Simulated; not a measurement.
# Ir3Rh: one candidate of a structure search, part 3 of 3

Aim: relax a trial structure of Ir3Rh and see where it ends, then test the end with a random kick.

DFT PBE, scalar-relativistic, plane waves, PAW. The steps go on from the part before.

## Step 9: Random kick, then relaxation

Atoms are moved at random (σ = 0.1 Å a coordinate) and the cell is strained at random (σ = 1.5 % a component).

The input, input.yaml:

```yaml
crystal:
  lattice:
    - [2.7632263146, 0.0181795792, 0.027380124]
    - [0.0363591583, 5.3938469541, 0.0103850031]
    - [0.077461226, 0.0146901284, 7.8166797009]
  atoms:
    - { symbol: Ir, position: [0.0276848243, 0.504302435, 0.0023770114] }
    - { symbol: Ir, position: [0.0388355754, 0.0085710105, 0.0023615926] }
    - { symbol: Ir, position: [0.4737793721, 0.2316862631, 0.727480206] }
    - { symbol: Ir, position: [0.515112697, 0.7234283931, 0.757913892] }
    - { symbol: Ir, position: [0.4796289295, 0.2618810095, 0.2607474109] }
    - { symbol: Ir, position: [0.5204501491, 0.737479557, 0.2459327051] }
    - { symbol: Rh, position: [0.0089602861, 0.0230227021, 0.5073511681] }
    - { symbol: Rh, position: [-0.0644518335, 0.5096286297, 0.4958360139] }
basis:
  ecutwfc: 420
kpoints:
  mp_grid: { grid: [8, 4, 4] }
hamiltonian:
  xc: pbe
scf:
  occupations: { method: gaussian, width: 0.2 }
  lower_state_search: "off"
output:
  forces: true
  stress: true
  eigenvalues: true
relax:
  adjacent_minimum: "off"
  f_tol: 0.025
  max_steps: 60
  cell: { stress_tol: 0.25 }
```

Command:

```sh
$ dft run input.yaml --threads 1 --pin off --max-ram 2560MiB --backend cpu --events-out ev --progress --plain --runs-dir out
```

The program printed:

```text
Warning: RAYON_NUM_THREADS=1 ignored (pool sized by the plan → 1); use --threads N
Engine: dft, aarch64-unknown-linux-gnu
Pseudopotentials: kind: paw
Pseudopotential: Ir, paw, valence charge 17, recommended cutoff 420 eV (normal), Ir.paw
Pseudopotential: Rh, paw, valence charge 17, recommended cutoff 420 eV (normal), Rh.paw
Functional definition: PBE
  parameter kappa = 0.804
  parameter beta = 0.06672455060314922
  exchange = pbe_x(kappa = kappa, mu = beta*pi^2/3)
  correlation = pbe_c(beta = beta)
Crystal: 8 atoms, lattice volume = 116.486 Å³
Basis set: ecut = 420 eV, 2275 PW (Γ), exchange–correlation on 40×80×108 points (8 copies of the dense FFT grid, shifted against one another)
Bands: 82, of which v1, the nominal top of the filled ones, is band 68 counted from 1 (67 counted from 0)
Symmetry: 1 space group operations
Space group: P1 (ITA 1), of the structure as read, at distance tolerance 4.9e-5 Å
k-points: 68 of 128 (time reversal used)
Non-local potential: Ir, projectors of the file, l = 0: 3, l = 1: 2, l = 2: 2, l = 3: 1
Non-local potential: Rh, projectors of the file, l = 0: 3, l = 1: 2, l = 2: 2, l = 3: 1
PAW form: soft (Blöchl's): semilocal exchange-correlation on the pseudo side does not see the compensation charge
PAW one-centre angular grid: Ir, 590 points (default); XC on 64 Gauss nodes
PAW one-centre angular grid: Rh, 590 points (default); XC on 64 Gauss nodes
Initial density: superposition of atomic densities (neutral atoms: chi_scale 0, normalization atom), corrected by the library's trained network
Initial wavefunctions: pseudopotential atomic-orbital guess
Functional: x = pbe(κ = 0.804, μ = 0.2195149727645171), c = pbe(β = 0.06672455060314922)
SCF iter   1: F=—  HF=-84416.570644 eV  |F-HF|=—  |Δ(HF+E_count)|=         —  Δρ=8.88e-3  dr2=1.63e-1  ethr=1.77e-3  ⟨swp⟩=5.1  Hψ=17538  notcnv=0
preconditioner: auto → Kerker (q_TF=auto, 2.800 Å⁻¹)  [metal: Δε(μ)=0.008 eV  Ē_g=6.699 eV  σ=0.200 eV  W_gap=0.02  n_scr=46 (ndim 8)  ℏωp=29.2 eV  f_vac=0.000  D(μ)=9.66/eV (n_scr^D=112)]
SCF iter   2: F=—  HF=-84416.574042 eV  |F-HF|=—  |Δ(HF+E_count)|=   3.40e-3  Δρ=4.58e-3  dr2=5.05e-2  ethr=1.20e-4  ⟨swp⟩=1.0  Hψ=6460  notcnv=0
SCF iter   3: F=—  HF=-84416.574341 eV  |F-HF|=—  |Δ(HF+E_count)|=   2.99e-4  Δρ=6.04e-4  dr2=1.87e-3  ethr=3.71e-5  ⟨swp⟩=1.0  Hψ=5376  notcnv=0
SCF iter   4: F=—  HF=-84416.574234 eV  |F-HF|=—  |Δ(HF+E_count)|=   1.06e-4  Δρ=1.65e-4  dr2=1.33e-4  ethr=1.38e-6  ⟨swp⟩=1.0  Hψ=5378  notcnv=0
SCF iter   5: F=—  HF=-84416.574228 eV  |F-HF|=—  |Δ(HF+E_count)|=   5.85e-6  Δρ=5.64e-5  dr2=1.10e-5  ethr=9.76e-8  ⟨swp⟩=2.4  Hψ=7280  notcnv=0
SCF iter   6: F=—  HF=-84416.574208 eV  |F-HF|=—  |Δ(HF+E_count)|=   2.02e-5  Δρ=1.71e-5  dr2=2.50e-7  ethr=8.11e-9  ⟨swp⟩=1.2  Hψ=5407  notcnv=0
SCF iter   7: F=-84416.574208 eV  HF=-84416.574208 eV  |F-HF|=2.33e-8  |Δ(HF+E_count)|=   1.87e-8  Δρ=4.45e-6  dr2=3.57e-8  ethr=7.35e-11  ⟨swp⟩=8.1  Hψ=19663  notcnv=0
SCF 1 converged in 7 iterations: F = -84416.574208 eV  dr2 = 3.57e-8
relax step   1: F+E_penalty+E_count = -84416.57420805 eV  Δ(F+E_penalty+E_count) = +0.000e0 eV  max|allowed force component| = 2.929e0 eV/Å  Δτ_max = 0.0000 Å  P = +2.189 GPa  Ω = 116.486 Å³  (7 SCF iters, dr2 threshold 1.00e-7 eV, accepted)
Crystal: 8 atoms, lattice volume = 113.412 Å³
Basis set: ecut = 420 eV, 2239 PW (Γ), exchange–correlation on 40×80×108 points (8 copies of the dense FFT grid, shifted against one another)
Initial density: handed on by an earlier stage of this run
Initial wavefunctions: those handed on with the density
iter 1 solved again at ethr=2.43e-4 eV; its pass at ethr=3.10e-3 eV (dr2=3.30e-1 eV) is discarded
SCF iter   1: F=—  HF=-84417.547134 eV  |F-HF|=—  |Δ(HF+E_count)|=         —  Δρ=2.40e-2  dr2=3.33e-1  ethr=2.43e-4  ⟨swp⟩=1.0  Hψ=25742  notcnv=0
preconditioner: auto → Kerker (q_TF=auto, 2.812 Å⁻¹)  [metal: Δε(μ)=0.010 eV  Ē_g=6.935 eV  σ=0.200 eV  W_gap=0.03  n_scr=44 (ndim 8)  ℏωp=29.6 eV  f_vac=0.000  D(μ)=10.05/eV (n_scr^D=114)]
SCF iter   2: F=—  HF=-84417.515852 eV  |F-HF|=—  |Δ(HF+E_count)|=   3.13e-2  Δρ=1.30e-2  dr2=1.20e-1  ethr=2.43e-4  ⟨swp⟩=1.0  Hψ=5576  notcnv=0
SCF iter   3: F=—  HF=-84417.498894 eV  |F-HF|=—  |Δ(HF+E_count)|=   1.70e-2  Δρ=1.82e-3  dr2=5.60e-3  ethr=8.82e-5  ⟨swp⟩=2.0  Hψ=7683  notcnv=0
SCF iter   4: F=—  HF=-84417.498038 eV  |F-HF|=—  |Δ(HF+E_count)|=   8.56e-4  Δρ=5.11e-4  dr2=2.04e-4  ethr=4.12e-6  ⟨swp⟩=2.1  Hψ=7428  notcnv=0
SCF iter   5: F=—  HF=-84417.498049 eV  |F-HF|=—  |Δ(HF+E_count)|=   1.16e-5  Δρ=1.49e-4  dr2=5.62e-5  ethr=1.50e-7  ⟨swp⟩=2.0  Hψ=7421  notcnv=0
SCF iter   6: F=—  HF=-84417.498042 eV  |F-HF|=—  |Δ(HF+E_count)|=   6.80e-6  Δρ=7.13e-5  dr2=2.33e-6  ethr=4.13e-8  ⟨swp⟩=2.0  Hψ=7689  notcnv=0
SCF iter   7: F=-84417.498042 eV  HF=-84417.498042 eV  |F-HF|=2.95e-7  |Δ(HF+E_count)|=   7.95e-8  Δρ=1.08e-5  dr2=3.66e-7  ethr=5.88e-10  ⟨swp⟩=5.8  Hψ=20031  notcnv=0
SCF 2 converged in 7 iterations: F = -84417.498042 eV  dr2 = 3.66e-7
relax step   2: F+E_penalty+E_count = -84417.49804212 eV  Δ(F+E_penalty+E_count) = -9.238e-1 eV  max|allowed force component| = 9.796e-1 eV/Å  Δτ_max = 0.1947 Å  P = +6.568 GPa  Ω = 113.412 Å³  energy of the carried Pulay correction = +1.778e-3 eV  (7 SCF iters, dr2 threshold 8.00e-7 eV, accepted)
Crystal: 8 atoms, lattice volume = 116.286 Å³
Basis set: ecut = 420 eV, 2259 PW (Γ), exchange–correlation on 40×80×108 points (8 copies of the dense FFT grid, shifted against one another)
iter 1 solved again at ethr=4.18e-5 eV; its pass at ethr=3.10e-3 eV (dr2=5.69e-2 eV) is discarded
SCF iter   1: F=—  HF=-84417.647735 eV  |F-HF|=—  |Δ(HF+E_count)|=         —  Δρ=9.42e-3  dr2=5.68e-2  ethr=4.18e-5  ⟨swp⟩=1.0  Hψ=22691  notcnv=0
preconditioner: auto → Kerker (q_TF=auto, 2.800 Å⁻¹)  [metal: Δε(μ)=0.009 eV  Ē_g=6.693 eV  σ=0.200 eV  W_gap=0.02  n_scr=44 (ndim 8)  ℏωp=29.2 eV  f_vac=0.000  D(μ)=10.55/eV (n_scr^D=122)]
SCF iter   2: F=—  HF=-84417.642969 eV  |F-HF|=—  |Δ(HF+E_count)|=   4.77e-3  Δρ=5.05e-3  dr2=2.06e-2  ethr=4.18e-5  ⟨swp⟩=1.0  Hψ=5576  notcnv=0
SCF iter   3: F=—  HF=-84417.640615 eV  |F-HF|=—  |Δ(HF+E_count)|=   2.35e-3  Δρ=7.59e-4  dr2=1.17e-3  ethr=1.51e-5  ⟨swp⟩=2.0  Hψ=7348  notcnv=0
SCF iter   4: F=—  HF=-84417.640531 eV  |F-HF|=—  |Δ(HF+E_count)|=   8.39e-5  Δρ=1.81e-4  dr2=6.51e-5  ethr=8.60e-7  ⟨swp⟩=1.0  Hψ=5579  notcnv=0
SCF iter   5: F=—  HF=-84417.640560 eV  |F-HF|=—  |Δ(HF+E_count)|=   2.95e-5  Δρ=9.12e-5  dr2=1.72e-5  ethr=4.78e-8  ⟨swp⟩=1.1  Hψ=5587  notcnv=0
SCF iter   6: F=-84417.640559 eV  HF=-84417.640559 eV  |F-HF|=1.33e-7  |Δ(HF+E_count)|=   1.29e-6  Δρ=3.43e-5  dr2=5.61e-7  ethr=5.88e-10  ⟨swp⟩=3.5  Hψ=20345  notcnv=0
SCF 3 converged in 6 iterations: F = -84417.640559 eV  dr2 = 5.61e-7
relax step   3: F+E_penalty+E_count = -84417.64055879 eV  Δ(F+E_penalty+E_count) = -1.425e-1 eV  max|allowed force component| = 7.231e-2 eV/Å  Δτ_max = 0.0675 Å  P = -2.759 GPa  Ω = 116.286 Å³  energy of the carried Pulay correction = +1.144e-4 eV  (6 SCF iters, dr2 threshold 8.00e-7 eV, accepted)
[... 11 lines left out ...]
relax step   4: F+E_penalty+E_count = -84417.64964963 eV  Δ(F+E_penalty+E_count) = -9.091e-3 eV  max|allowed force component| = 6.683e-2 eV/Å  Δτ_max = 0.0093 Å  P = +0.507 GPa  Ω = 115.045 Å³  energy of the carried Pulay correction = +8.275e-4 eV  (6 SCF iters, dr2 threshold 8.00e-7 eV, accepted)
[... 12 lines left out ...]
relax step   5: F+E_penalty+E_count = -84417.65120872 eV  Δ(F+E_penalty+E_count) = -1.559e-3 eV  max|allowed force component| = 3.902e-3 eV/Å  Δτ_max = 0.0039 Å  P = +0.006 GPa  Ω = 115.243 Å³  energy of the carried Pulay correction = +7.133e-4 eV  (6 SCF iters, dr2 threshold 8.00e-7 eV, accepted)
Initial wavefunctions: pseudopotential atomic-orbital guess (no wavefunctions were taken with the density)
iter 1 solved again at ethr=5.05e-8 eV; its pass at ethr=3.10e-3 eV (dr2=6.86e-5 eV) is discarded
SCF iter   1: F=—  HF=-84417.650325 eV  |F-HF|=—  |Δ(HF+E_count)|=         —  Δρ=2.00e-4  dr2=2.05e-6  ethr=5.05e-8  ⟨swp⟩=3.2  Hψ=30637  notcnv=0
preconditioner: auto → Kerker (q_TF=auto, 2.805 Å⁻¹)  [metal: Δε(μ)=0.019 eV  Ē_g=6.767 eV  σ=0.200 eV  W_gap=0.05  n_scr=44 (ndim 8)  ℏωp=29.4 eV  f_vac=0.000  D(μ)=10.46/eV (n_scr^D=120)]
SCF iter   2: F=—  HF=-84417.650408 eV  |F-HF|=—  |Δ(HF+E_count)|=   8.28e-5  Δρ=1.01e-4  dr2=4.70e-7  ethr=1.50e-9  ⟨swp⟩=1.7  Hψ=5944  notcnv=0
SCF iter   3: F=—  HF=-84417.650425 eV  |F-HF|=—  |Δ(HF+E_count)|=   1.76e-5  Δρ=7.53e-6  dr2=9.03e-9  ethr=3.46e-10  ⟨swp⟩=2.8  Hψ=10327  notcnv=0
iter 4 did not close the SCF: its close was put off for the readings that it lacked (scf_convergence_deferred on its scf_iter line)
SCF iter   4: F=-84417.650425 eV  HF=-84417.650425 eV  |F-HF|=5.82e-11  |Δ(HF+E_count)|=   7.13e-8  Δρ=7.26e-7  dr2=2.22e-10  ethr=6.64e-12  ⟨swp⟩=2.2  Hψ=8246  notcnv=0
iter 5 did not close the SCF: its close was put off for the readings that it lacked (scf_convergence_deferred on its scf_iter line)
SCF iter   5: F=-84417.650425 eV  HF=-84417.650425 eV  |F-HF|=0.00e0  |Δ(HF+E_count)|=  2.91e-11  Δρ=1.26e-7  dr2=1.20e-11  ethr=1.00e-12  ⟨swp⟩=1.0  Hψ=5576  notcnv=0
SCF iter   6: F=-84417.650425 eV  HF=-84417.650425 eV  |F-HF|=1.46e-11  |Δ(HF+E_count)|=  1.46e-11  Δρ=4.03e-8  dr2=2.99e-12  ethr=1.00e-12  ⟨swp⟩=1.1  Hψ=11490  notcnv=0
SCF 6 converged in 6 iterations: F = -84417.650425 eV  dr2 = 2.99e-12
relax step   6: F+E_penalty+E_count = -84417.65042538 eV  Δ(F+E_penalty+E_count) = +7.833e-4 eV  max|allowed force component| = 3.894e-3 eV/Å  Δτ_max = 0.0000 Å  P = +0.008 GPa  Ω = 115.243 Å³  stress off target by 2.75e-2 GPa  SCF on the basis re-selected at this cell (its energy is not comparable with the rows above)  (6 SCF iters)
basis re-selected at this cell: Δ(F+E_penalty+E_count) = +7.833e-4 eV, ΔP = +0.002 GPa vs the last step (what re-selecting the basis moved, of the pressure what is left beyond the Pulay correction that the steps carried, after the strain that the cell walked since its last selection, with what the two solves' SCF thresholds leave and, on support functions, any second-order correction that the steps lacked; it is no measure of the basis error at this ecutwfc). This SCF's stress stands 2.75e-2 GPa from its target on what of the cell is left free (relax.cell.stress_tol is 2.50e-1 GPa) and its largest allowed force component is 3.89e-3 eV/Å (relax.f_tol is 2.50e-2 eV/Å): within both
SCF converged after 6 iterations
Free energy (F): -84417.650425 eV
Harris-Foulkes:  -84417.650425 eV  (|F-HF|=1.46e-11)
Internal energy: -84417.441293 eV  (E = F + TS)
E sigma→0 (E₀):  -84417.545859 eV
Entropy (-TS):   -0.209133 eV (-26.142 meV/atom)
Fermi energy:    24.190574 eV
--- Per-component energies (eV) ---
  E_band       = -755.153296
  E_kinetic    = 4879.349762
  E_local      = -9745.881522  (includes V_loc(G=0)·N_el)
  E_nonlocal   = 1144.115056
  E_hartree    = 3627.822957
  E_xc         = -2050.300680
  E_vxc        = -2355.984132  (∫ρ·V_xc dr)
  E_paw        = -62513.541861  (= ΣΔE_a)
  E_vpaw       = -1932.400459  (= ΣTr[D̂ρ^β])
  E_aug_tail   = 0.002065  (compensation charges beyond the density's cutoff)
  E_ewald      = -19759.007069
  E_smearing   = -0.209133  (= −TS)
  E_closure    = -0.000000  (closes the sum)
  Σ components = -84417.650425   (vs F -84417.650425, Δ=0.00e0)
--- Forces (eV/Å), atoms counted from 1 ---
  atom   1  Ir     0.00005956     0.00005533    -0.00019284
  atom   2  Ir     0.00004244    -0.00032349    -0.00060106
  atom   3  Ir    -0.00010065     0.00017187     0.00389359
  atom   4  Ir    -0.00007337     0.00022067     0.00328318
  atom   5  Ir    -0.00007852    -0.00001086    -0.00262450
  atom   6  Ir    -0.00018231     0.00014826    -0.00310718
  atom   7  Rh    -0.00015141    -0.00032152    -0.00071575
  atom   8  Rh     0.00048430     0.00005975     0.00006456
  max |Σ_I F_I| component: 3.29e-8 eV/Å
--- Stress (GPa, compression-positive) ---
        0.026931       0.001805       0.003767
        0.001805       0.016668       0.000497
        0.003767       0.000497      -0.020778
  P = ⅓ Tr σ = 0.0076 GPa (0.076 kbar)
--- Band table (eV; the first three rows and the last of 68) ---
  k-point 0: bands = ["-68.6685", "-68.6444", "-68.4567", "-68.4527", "-68.4368", "-68.4368", "-54.6792", "-54.6487", "-25.8247", "-25.7398", "-25.7148", "-25.5289", "-25.3875", "-25.3875", "-25.3352", "-25.3133", "-25.3044", "-25.2906", "-25.2148", "-25.1736", "-25.1404", "-25.1403", "-25.1077", "-25.1071", "-25.1006", "-25.1006", "-22.6913", "-22.5861", "-22.5579", "-22.3725", "-22.3725", "-22.3472", "13.8321", "16.4660", "16.6010", "16.6388", "16.6917", "17.3045", "17.8450", "18.2258", "18.6645", "19.0203", "19.0702", "19.6052", "19.7847", "19.9609", "19.9959", "20.4979", "20.5147", "20.5566", "20.6199", "20.6203", "20.7433", "20.7943", "21.5006", "21.6052", "21.9949", "22.0158", "22.4201", "22.4203", "22.5614", "22.5616", "22.8343", "23.0526", "23.0583", "23.1169", "23.7748", "23.7784", "23.9388", "24.1004", "24.7843", "24.9340", "24.9782", "25.0528", "25.0940", "25.5004", "25.5005", "26.3112", "26.8305", "27.1633", "31.0061", "32.0935"]
  k-point 1: bands = ["-68.6685", "-68.6444", "-68.4568", "-68.4526", "-68.4368", "-68.4368", "-54.6792", "-54.6487", "-25.8238", "-25.7372", "-25.7132", "-25.5342", "-25.3873", "-25.3873", "-25.3421", "-25.3133", "-25.3016", "-25.2985", "-25.2078", "-25.1681", "-25.1416", "-25.1416", "-25.1076", "-25.1072", "-25.0995", "-25.0995", "-22.6914", "-22.5863", "-22.5579", "-22.3725", "-22.3725", "-22.3472", "13.9944", "15.8798", "16.7570", "16.7720", "16.7845", "17.3676", "17.8469", "17.8945", "18.3164", "18.4587", "19.4943", "19.9283", "19.9855", "20.3380", "20.4773", "20.5911", "20.5976", "20.6163", "20.6190", "20.7308", "20.7312", "20.7471", "21.5605", "21.6433", "21.7248", "21.7251", "21.8629", "22.1378", "22.8974", "22.9371", "22.9768", "23.1194", "23.3523", "23.4050", "23.4052", "23.5231", "23.5591", "24.3282", "24.7207", "24.8401", "24.9045", "25.1815", "25.1816", "25.4230", "25.4989", "25.9060", "26.7359", "27.0728", "31.3570", "32.3628"]
  k-point 2: bands = ["-68.6685", "-68.6444", "-68.4568", "-68.4526", "-68.4368", "-68.4368", "-54.6792", "-54.6487", "-25.8230", "-25.7345", "-25.7116", "-25.5396", "-25.3872", "-25.3872", "-25.3487", "-25.3133", "-25.3053", "-25.2989", "-25.2018", "-25.1631", "-25.1428", "-25.1427", "-25.1075", "-25.1074", "-25.0985", "-25.0985", "-22.6914", "-22.5864", "-22.5579", "-22.3725", "-22.3725", "-22.3472", "14.2340", "15.3906", "16.8721", "16.8742", "16.9632", "17.4553", "17.4589", "17.8655", "18.0818", "18.1182", "19.8861", "19.9937", "20.1980", "20.2103", "20.3459", "20.6690", "20.7937", "20.8662", "20.9519", "20.9522", "21.1250", "21.2823", "21.2826", "21.2967", "21.4856", "21.6503", "21.6654", "21.8258", "22.4441", "22.4642", "23.2826", "23.3089", "23.6557", "23.6765", "23.9722", "24.1603", "24.2178", "24.2179", "24.2753", "24.3645", "24.5325", "24.5326", "24.5491", "24.7702", "26.0615", "26.5334", "26.6107", "26.7955", "32.1695", "32.9181"]
  k-point 67: bands = ["-68.6345", "-68.6345", "-68.4270", "-68.4270", "-68.4269", "-68.4269", "-54.6336", "-54.6336", "-25.7846", "-25.7846", "-25.6534", "-25.6534", "-25.6191", "-25.6191", "-25.3980", "-25.3980", "-25.3444", "-25.3444", "-25.3026", "-25.3026", "-25.2917", "-25.2917", "-25.2792", "-25.2792", "-25.2079", "-25.2079", "-22.6765", "-22.6765", "-22.5479", "-22.5479", "-22.5063", "-22.5063", "17.6723", "17.6723", "17.6911", "17.6911", "17.8686", "17.8687", "18.0416", "18.0417", "19.0176", "19.0176", "19.0700", "19.0700", "19.1596", "19.1596", "19.4391", "19.4391", "20.6873", "20.6873", "20.8872", "20.8873", "20.9654", "20.9654", "21.1654", "21.1655", "22.3455", "22.3456", "22.4335", "22.4336", "22.4509", "22.4509", "22.4609", "22.4610", "24.8472", "24.8472", "25.1031", "25.1032", "25.2005", "25.2005", "25.2712", "25.2712", "27.8473", "27.8473", "28.0208", "28.0208", "28.1692", "28.1692", "28.2142", "28.2143", "32.1336", "32.1336"]
--- Relaxed structure (5 steps of the walk, 5 accepted, 1 SCFs on fresh bases) ---
  F+E_penalty+E_count = -84417.65042538 eV   max|allowed force component| = 3.894e-3 eV/Å   (the final SCF, on the basis selected at the relaxed cell)
  cell:  # Å, volume = 115.2432 Å³
    - [2.734167123917536, -1.581482246925238e-5, -7.219975028072145e-5]
    - [-3.17224119756843e-5, 5.4684618942329495, -2.6192515366618707e-5]
    - [6.84910689212892e-5, 1.4501214962825415e-5, 7.707701503229126]
  atoms:
    - { symbol: Ir, position: [9.88273894183431e-7, 0.49999947630397834, -2.7736708043914306e-7] }
    - { symbol: Ir, position: [-5.228554802004161e-7, 3.383752685731001e-6, 4.817325834029492e-6] }
    - { symbol: Ir, position: [0.5000007651635722, 0.24999729597241024, 0.7510552352784596] }
    - { symbol: Ir, position: [0.49999889858798413, 0.7499957153816138, 0.7510632324728491] }
    - { symbol: Ir, position: [0.5000040287045022, 0.24999998629734424, 0.24893296254847952] }
    - { symbol: Ir, position: [0.5000091018582803, 0.7499996855829902, 0.24893865429236547] }
    - { symbol: Rh, position: [1.0501444614564004e-5, 3.885243994859445e-6, 0.5000079577521386] }
    - { symbol: Rh, position: [-2.3761177367410098e-5, 0.5000005714649831, 0.499997417696955] }
```

Wall time 6.8 min (1 thread of Arm Neoverse V2, shared host); peak memory 0.69 GiB.

Relaxation path:

```
step  energy from step 1 (eV/cell)  largest force component (eV/Å)  pressure (GPa)  volume (Å³)
   1                        0.0000                          2.9295            2.19       116.49
   2                       -0.9238                          0.9796            6.57       113.41
   3                       -1.0664                          0.0723           -2.76       116.29
   4                       -1.0754                          0.0668            0.51       115.05
   5                       -1.0770                          0.0039            0.01       115.24
   6                       -1.0762                          0.0039            0.01       115.24
```

Step 1 is the start. Step 6 repeats the geometry before it on a plane-wave basis chosen anew for that cell, so its energy need not be comparable with the rows above.

|  | before | after | change |
| --- | --- | --- | --- |
| a (Å) | 2.763 | 2.734 | -1.1 % |
| b (Å) | 5.394 | 5.468 | +1.4 % |
| c (Å) | 7.817 | 7.708 | -1.4 % |
| α (°) | 89.78 | 90.00 | +0.2 % |
| β (°) | 88.86 | 90.00 | +1.3 % |
| γ (°) | 89.24 | 90.00 | +0.9 % |
| volume (Å³/atom) | 14.56 | 14.41 | -1.1 % |
| shortest distance (Å) | 2.453 | 2.724 | +11.0 % |
| space group (0.01 Å) | P1 | P4/mmm | changed |

Against the unmoved cell on the same mesh the energy changed by -0.1 meV/atom and the volume by +0.1 %. At a tolerance of 0.1 Å, which suits this loose relaxation, its space group is P4/mmm.

## Step 10: What came out

What follows sums up all 3 parts. Changes of volume or cell count from the first structure of part 1.

```
                              quantity                                                                      value
symmetry at the end (tolerance 0.05 Å)                                               space group P4/mmm (No. 123)
                     conventional cell  a = 2.730 Å, b = 2.730 Å, c = 7.722 Å, α = 90.00°, β = 90.00°, γ = 90.00°
                                volume                                                              14.38 Å³/atom
              energy over the elements                                                              -0.01 eV/atom
                       gap on the mesh                                                               none (metal)
```

The space group P4/mmm (No. 123) is kept, and the volume per atom grows by 2.4 % from the first guess. The formation energy of this structure is too near zero to say whether it is bound against the elements. It survived the kick, though modes of other wave vectors, which need another repeat, weren't probed. The runs treat Ir without spin-orbit coupling. Other magnetic orders were not searched.
